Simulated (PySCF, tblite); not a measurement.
# C4H12GaNO: geometry, infrared bands and NMR shifts

Aim: predict the infrared bands and NMR shifts of C4H12GaNO (`C[O][Ga@H-]([NH3+])[CH]1CC1`).

Computed with tblite 0.8.0 and PySCF 2.14.0, with density-fitted response routines of our own, on a single molecule in the gas phase. Atoms are numbered from 0 throughout.

## 1. The molecule as given

19 atoms, charge 0, multiplicity 1; geometry from: force field or distance geometry start.

Bonds of the start (Å): C0–O1 1.41, O1–Ga2 1.83, Ga2–N3 1.93, Ga2–C4 2.02, C4–C5 1.52, C5–C6 1.52, C6–C4 1.52, C0–H7 1.12, C0–H8 1.11, C0–H9 1.10, Ga2–H10 1.61, N3–H11 1.04, N3–H12 1.03, N3–H13 1.04, C4–H14 1.11, C5–H15 1.10, C5–H16 1.11, C6–H17 1.11, C6–H18 1.10.

## 2. Geometry optimisation with GFN2-xTB

The job: settings as JSON, then the geometry in Å.

```
{"job": {"kind": "relax", "xc": "GFN2-xTB", "basis": "xTB"}, "charge": 0, "multiplicity": 1}
C      2.297600    -1.150100     0.778700
O      2.163200     0.155200     0.251700
Ga     0.565400     0.293300    -0.625400
N      0.531800     1.926400    -1.645600
C     -0.950900     0.326100     0.711200
C     -1.594600    -1.022400     0.981400
C     -2.317500     0.002200     0.126900
H      1.493100    -1.352700     1.525200
H      2.284200    -1.908700    -0.033100
H      3.258300    -1.230700     1.309300
H      0.365200    -0.952300    -1.632100
H     -0.387300     2.012700    -2.127200
H      1.296100     1.910000    -2.333900
H      0.669800     2.734000    -1.001400
H     -0.989300     1.033300     1.569700
H     -1.181800    -1.879000     0.423200
H     -2.001800    -1.129000     2.012200
H     -3.168100     0.490300     0.646800
H     -2.343300    -0.249400    -0.945100
```

Run with:

```bash
$ OMP_NUM_THREADS=1 python probes_run.py task.json out
```

The driver reads the jobs from task.json and runs them one after another.

The log of the run:

```text
step      E/eV     max force
  0    -620.98546    2.293
  1    -621.17178    1.651
  2    -621.31988    0.665
  3    -621.35633    0.420
  4    -621.38341    0.321
  5    -621.39675    0.247
  6    -621.40904    0.239
  7    -621.41734    0.199
  8    -621.42453    0.173
  9    -621.43160    0.206
 10    -621.44020    0.222
 11    -621.44963    0.202
 12    -621.46014    0.239
 13    -621.47053    0.255
 14    -621.47919    0.211
 15    -621.48677    0.210
 16    -621.49541    0.254
 17    -621.50615    0.238
 18    -621.51717    0.228
 19    -621.52498    0.196
 20    -621.53052    0.168
 21    -621.53776    0.213
 22    -621.54920    0.290
 23    -621.56375    0.421
 24    -621.57886    0.435
 25    -621.59347    0.315
 26    -621.60092    0.406
 27    -621.61144    0.338
 28    -621.61924    0.203
 29    -621.62926    0.179
 30    -621.63399    0.165
 31    -621.64197    0.193
 32    -621.64823    0.221
 33    -621.65576    0.219
 34    -621.66357    0.234
 35    -621.67096    0.250
 36    -621.67724    0.167
 37    -621.68204    0.151
 38    -621.68702    0.187
 39    -621.69182    0.183
 40    -621.69912    0.194
 41    -621.70536    0.196
 42    -621.71036    0.177
 43    -621.71488    0.151
 44    -621.71918    0.251
 45    -621.72204    0.148
 46    -621.72470    0.111
 47    -621.72665    0.103
 48    -621.72823    0.101
 49    -621.73088    0.104
 50    -621.73352    0.138
 51    -621.73608    0.166
 52    -621.73820    0.156
 53    -621.74027    0.112
 54    -621.74235    0.125
 55    -621.74429    0.151
 56    -621.74564    0.165
 57    -621.74721    0.086
 58    -621.74868    0.075
 59    -621.75008    0.070
 60    -621.75123    0.074
 61    -621.75243    0.084
 62    -621.75365    0.079
 63    -621.75519    0.079
 64    -621.75707    0.117
 65    -621.75887    0.170
 66    -621.76060    0.199
 67    -621.76292    0.178
 68    -621.76538    0.112
 69    -621.76751    0.126
 70    -621.76903    0.082
 71    -621.76987    0.065
 72    -621.77042    0.059
 73    -621.77105    0.055
 74    -621.77175    0.042
 75    -621.77227    0.038
 76    -621.77262    0.038
 77    -621.77292    0.036
 78    -621.77325    0.036
 79    -621.77357    0.036
 80    -621.77387    0.041
 81    -621.77421    0.045
 82    -621.77466    0.047
 83    -621.77519    0.049
 84    -621.77567    0.042
 85    -621.77599    0.044
 86    -621.77621    0.030
 87    -621.77637    0.031
 88    -621.77652    0.026
 89    -621.77667    0.030
 90    -621.77683    0.030
 91    -621.77698    0.035
 92    -621.77715    0.043
 93    -621.77735    0.041
 94    -621.77761    0.045
 95    -621.77791    0.048
 96    -621.77826    0.044
 97    -621.77871    0.046
 98    -621.77929    0.063
 99    -621.78001    0.081
100    -621.78079    0.087
101    -621.78157    0.087
102    -621.78247    0.092
103    -621.78371    0.105
104    -621.78545    0.103
105    -621.78709    0.105
106    -621.78860    0.087
107    -621.78955    0.079
108    -621.79044    0.080
109    -621.79122    0.086
110    -621.79225    0.060
111    -621.79286    0.050
112    -621.79306    0.050
113    -621.79322    0.024
114    -621.79344    0.024
115    -621.79357    0.027
116    -621.79370    0.029
117    -621.79382    0.028
118    -621.79402    0.027
119    -621.79431    0.039
120    -621.79464    0.043
121    -621.79499    0.041
122    -621.79534    0.047
123    -621.79572    0.050
124    -621.79608    0.047
125    -621.79639    0.046
126    -621.79669    0.041
127    -621.79703    0.042
128    -621.79734    0.035
129    -621.79759    0.033
130    -621.79778    0.029
131    -621.79805    0.036
132    -621.79844    0.041
133    -621.79892    0.051
134    -621.79934    0.048
135    -621.79966    0.056
136    -621.79998    0.039
137    -621.80028    0.043
138    -621.80060    0.034
139    -621.80087    0.037
140    -621.80113    0.037
141    -621.80135    0.034
142    -621.80164    0.043
143    -621.80188    0.034
144    -621.80207    0.030
145    -621.80217    0.019
146    -621.80225    0.022
147    -621.80234    0.021
148    -621.80247    0.020
149    -621.80269    0.022
150    -621.80283    0.025
151    -621.80297    0.021
152    -621.80307    0.020
153    -621.80315    0.017
154    -621.80322    0.021
155    -621.80331    0.025
156    -621.80345    0.030
157    -621.80366    0.037
158    -621.80392    0.040
159    -621.80417    0.035
160    -621.80437    0.025
161    -621.80452    0.026
162    -621.80461    0.019
163    -621.80464    0.010
```

Step by step: (not every step is listed)

```
step  energy from step 0 (eV)  largest force (eV/Å)
   0                   0.0000                2.2927
   1                  -0.1863                1.6507
   2                  -0.3344                0.6651
   3                  -0.3709                0.4197
   4                  -0.3980                0.3214
   5                  -0.4113                0.2474
   6                  -0.4236                0.2393
   7                  -0.4319                0.1995
   8                  -0.4391                0.1729
  23                  -0.5783                0.4212
  38                  -0.7016                0.1875
  53                  -0.7548                0.1122
  68                  -0.7799                0.1125
  83                  -0.7897                0.0491
  98                  -0.7938                0.0634
 113                  -0.8078                0.0244
 128                  -0.8119                0.0346
 143                  -0.8164                0.0335
 158                  -0.8185                0.0396
 159                  -0.8187                0.0346
 160                  -0.8189                0.0255
 161                  -0.8191                0.0263
 162                  -0.8192                0.0187
 163                  -0.8192                0.0099
```

Distances of close pairs at the start and the end, largest changes first:

```
   bond  before (Å)  after (Å)  change (Å)
 Ga2–N3       1.926      2.224      +0.298
 O1–Ga2       1.828      1.727      -0.101
Ga2–H10       1.614      1.554      -0.060
 C5–H16       1.113      1.082      -0.032
  C5–C6       1.517      1.488      -0.029
 C6–H17       1.110      1.081      -0.029
 N3–H11       1.041      1.016      -0.025
 N3–H13       1.042      1.018      -0.024
```

The next job starts from the end point, and lists it.

## 3. Harmonic vibrations with GFN2-xTB

The job: settings as JSON, then the geometry in Å.

```
{"job": {"kind": "ir", "xc": "GFN2-xTB", "basis": "xTB"}, "charge": 0, "multiplicity": 1}
C      3.129477    -0.861174     0.647629
O      1.914360    -0.511432     0.041892
Ga     0.262996    -0.338689    -0.432651
N      0.604758     1.638906    -1.390130
C     -1.272211     0.059497     0.807908
C     -2.372770    -0.972241     0.845794
C     -2.578029     0.291818     0.087813
H      2.989858    -1.093881     1.706988
H      3.562921    -1.735657     0.153388
H      3.837007    -0.028125     0.566237
H     -0.059660    -1.160967    -1.710749
H     -0.148720     2.042600    -1.939437
H      1.416757     1.509917    -1.990130
H      0.861996     2.295854    -0.656248
H     -1.154047     0.623382     1.732537
H     -2.237094    -1.882913     0.271647
H     -2.919395    -1.114598     1.768100
H     -3.271897     1.023684     0.477798
H     -2.576110     0.223270    -0.995848
```

The log of the run:

```text
mode    cm-1     km/mol
  1      38.4      1.46
  2      56.1      0.39
  3      65.1      0.06
  4      67.7      0.22
  5      74.8      6.87
  6      89.0      7.75
  7      97.2      8.75
  8     117.1     12.89
  9     172.4      1.21
 10     202.2      5.83
 11     262.3     45.18
 12     345.3     57.54
 13     370.8     35.20
 14     428.6     59.63
 15     488.4    168.25
 16     515.4    127.95
 17     587.2    124.57
 18     815.9      3.78
 19     818.7      5.85
 20     933.6      2.34
 21     976.0     10.96
 22     987.2     32.65
 23    1058.1      2.14
 24    1064.2      1.07
 25    1113.9    236.58
 26    1116.6      4.54
 27    1139.5      1.71
 28    1144.2     15.83
 29    1160.4      0.19
 30    1189.9    247.77
 31    1210.9     20.53
 32    1302.6      5.41
 33    1421.0      3.57
 34    1433.9      0.23
 35    1475.9      1.88
 36    1481.5     32.03
 37    1490.4      0.91
 38    1491.5     21.47
 39    1493.6     25.99
 40    1662.1    404.20
 41    2905.0     75.55
 42    2926.2     49.63
 43    2941.3     63.45
 44    2950.5     66.95
 45    2998.6     27.39
 46    3012.4     31.43
 47    3057.6     30.01
 48    3068.3     88.24
 49    3362.0     34.87
 50    3377.8     11.39
 51    3404.0      9.77
```

Which atoms move in the most intense modes:

```csv
cm⁻¹,km/mol,atoms
488,168.2,"C4 33 %, Ga2 27 %"
515,128.0,H10 77 %
587,124.6,H10 83 %
1114,236.6,"O1 52 %, C0 42 %"
1190,247.8,"H12 28 %, H13 28 %, H11 26 %, N3 15 %"
1662,404.2,H10 98 %
2905,75.5,H9 86 %
3068,88.2,"H16 47 %, H17 42 %"
```

## 4. Nuclear shieldings: PBE0/pcSseg-1

The job, as its differences from that of step 3:

```diff
@@ -1,2 +1,2 @@
-{"job": {"kind": "ir", "xc": "GFN2-xTB", "basis": "xTB"}, "charge": 0, "multiplicity": 1}
+{"job": {"kind": "nmr", "xc": "PBE0", "basis": "pcSseg-1"}, "charge": 0, "multiplicity": 1}
 C      3.129477    -0.861174     0.647629
```

Level: GIAO PBE0/pcSseg-1 NMR shielding, non-relativistic, gas phase.

The log of the run:

```text
coarse grid: 68104 points
cycle   1  E = -2213.4404043359  dE =  1.370e-01  |g| = 1.237e+00  |ddm| = 3.841e+00
cycle   2  E = -2213.0999309009  dE =  3.405e-01  |g| = 1.832e+00  |ddm| = 2.331e+00
cycle   3  E = -2213.6202281757  dE = -5.203e-01  |g| = 2.994e-01  |ddm| = 1.814e+00
cycle   4  E = -2213.6350477100  dE = -1.482e-02  |g| = 8.924e-02  |ddm| = 2.546e-01
cycle   5  E = -2213.6361381235  dE = -1.090e-03  |g| = 1.577e-02  |ddm| = 7.130e-02
cycle   6  E = -2213.6361894719  dE = -5.135e-05  |g| = 4.068e-03  |ddm| = 1.804e-02
cycle   7  E = -2213.6361931165  dE = -3.645e-06  |g| = 1.234e-03  |ddm| = 4.310e-03
final grid: 144792 points
cycle   8  E = -2213.6361693048  dE =  1.875e-07  |g| = 1.641e-03  |ddm| = 3.183e-03
cycle   9  E = -2213.6361687618  dE =  5.429e-07  |g| = 2.271e-03  |ddm| = 3.339e-03
cycle  10  E = -2213.6361699273  dE = -1.165e-06  |g| = 1.172e-04  |ddm| = 1.909e-03
cycle  11  E = -2213.6361699300  dE = -2.646e-09  |g| = 2.748e-05  |ddm| = 8.866e-05
cycle  12  E = -2213.6361699301  dE = -1.246e-10  |g| = 5.631e-06  |ddm| = 2.711e-05
converged SCF energy = -2213.6361699301

GIAO shielding tensors (ppm)
atom      isotropic    diamagn.    paramagn.     s11        s22        s33       span
  0 C      128.521     238.443    -109.922     99.045    102.326    184.191     85.146
  1 O      332.719     406.069     -73.350    244.272    341.686    412.199    167.927
  2 Ga    1489.922    2641.376   -1151.454   1264.953   1531.973   1672.841    407.887
  3 N      233.106     318.139     -85.034    226.850    228.972    243.495     16.646
  4 C      191.018     250.791     -59.773    154.161    184.890    234.003     79.842
  5 C      186.031     254.036     -68.005    159.366    177.154    221.573     62.207
  6 C      187.725     253.748     -66.023    160.877    178.718    223.579     62.702
  7 H       27.347      28.816      -1.469     22.483     24.899     34.659     12.176
  8 H       27.337      27.498      -0.161     22.722     24.534     34.755     12.032
  9 H       27.508      28.105      -0.598     22.440     25.121     34.962     12.523
 10 H       27.714      30.897      -3.183     21.393     22.721     39.029     17.636
 11 H       29.982      30.789      -0.807     22.894     26.587     40.467     17.573
 12 H       30.005      30.294      -0.288     23.567     26.656     39.793     16.227
 13 H       29.939      31.557      -1.618     24.685     26.584     38.547     13.862
 14 H       32.249      33.475      -1.226     25.086     28.418     43.245     18.159
 15 H       31.468      31.988      -0.519     24.475     29.434     40.496     16.020
 16 H       31.162      30.785       0.377     24.912     26.451     42.123     17.211
 17 H       31.341      30.933       0.408     25.299     26.528     42.196     16.897
 18 H       31.835      32.430      -0.596     25.252     30.024     40.228     14.976
```

It took 71 s on 1 thread of Arm Neoverse N1, shared host; peak memory 0.85 GiB.

The references, computed at this level on geometries of the same kind, shield at (ppm): ¹H TMS 31.72, ¹³C TMS 186.9, ¹⁵N NH3 267.7, ¹⁷O H2O 336.1. Their shielding less the atom's gives the shift. The references are single molecules in the gas phase, so shifts against H2O, NH3, PH3, H3PO4 or CFCl3 are not on the usual liquid scales and can be off by tens of ppm. Atoms listed in one row are averaged.

```csv
atoms,environment,σ (ppm),δ (ppm)
C0,methyl carbon bonded to O,128.5,58.4
C5,three-membered-ring carbon,186.0,0.9
C6,three-membered-ring carbon,187.7,-0.8
C4,three-membered-ring carbon,191.0,-4.1
"H7, H8, H9",hydrogen on a methyl carbon bonded to O,27.40,4.32
H10,"hydrogen on a Ga bonded to C, N, O",27.71,4.00
"H11, H12, H13",hydrogen on a donor nitrogen of a Lewis adduct,29.98,1.74
H16,hydrogen on a three-membered-ring carbon,31.16,0.55
H17,hydrogen on a three-membered-ring carbon,31.34,0.38
H15,hydrogen on a three-membered-ring carbon,31.47,0.25
H18,hydrogen on a three-membered-ring carbon,31.83,-0.12
H14,hydrogen on a three-membered-ring carbon,32.25,-0.53
O1,"oxygen bonded to C, Ga",332.7,3.4
Ga2,"Ga bonded to C, N, O, H",1490,–
N3,donor nitrogen of a Lewis adduct,233.1,34.6
```

Charges from the same density, by scheme (e):

```csv
atoms,Mulliken,IAO,Hirshfeld,ESP fit
C0,0.05,-0.17,-0.05,-0.13
O1,-0.81,-0.64,-0.32,-0.48
Ga2,0.97,0.72,0.40,0.77
N3,-0.49,-0.60,-0.18,-0.87
C4,-0.61,-0.44,-0.18,-0.34
C5,-0.20,-0.28,-0.10,-0.35
C6,-0.22,-0.29,-0.11,-0.25
```

Mayer bond orders: C0–O1 0.93, O1–Ga2 0.76, Ga2–N3 0.27, Ga2–C4 0.70, C4–C5 0.96, C5–C6 0.99, C6–C4 0.94.

Ring of atoms C4, C5, C6: NICS(0) -44.9, NICS(1) -8.9, NICS(1)zz -24.3 ppm (means of both faces).

In rings of three or four atoms NICS is ruled by the nearby σ bonds, so it says little on aromaticity.

## 5. Summary of results

| quantity | value |
| --- | --- |
| strongest single infrared mode (GFN2-xTB) | 1662 cm⁻¹, 404 km/mol |
| zero-point energy (GFN2-xTB) | 94.3 kcal/mol |
| ¹³C shifts against TMS (PBE0/pcSseg-1) | 58.4, 0.9, -0.8, -4.1 ppm |
| ¹H shifts against TMS (PBE0/pcSseg-1, means over atoms taken as alike) | 4.32, 4.00, 1.74, 0.55, 0.38, 0.25, -0.12, -0.53 ppm |
| ¹⁷O shifts against H2O (PBE0/pcSseg-1) | 3.4 ppm |
| ¹⁵N shifts against NH3 (PBE0/pcSseg-1) | 34.6 ppm |
| shieldings of Ga (PBE0/pcSseg-1) | Ga2 1489.9 ppm |

**Reading.** Relaxing lowered the energy by 0.819 eV in 163 steps; the close pair that moved most is Ga2–N3, from 1.926 to 2.224 Å. All 51 modes are real, so the xTB geometry is a minimum. The strongest single mode, at 1662 cm⁻¹, moves mainly H10. Unscaled tight-binding wavenumbers are off by several per cent, some by more. Its intensities can rank the bands wrongly. C0 (methyl carbon bonded to O) lies farthest downfield among carbon, at 58.4 ppm; pulled downfield by the heteroatom. The most deshielded hydrogen is H7, H8, H9 (mean) (hydrogen on a methyl carbon bonded to O), at 4.32 ppm: its carbon carries O, hence the downfield position. At PBE0/pcSseg-1: The largest span, 408 ppm, is at Ga2, where the paramagnetic term is -1151 ppm. Spin-orbit coupling is left out, which matters for shieldings and couplings at and beside the heavy atoms.
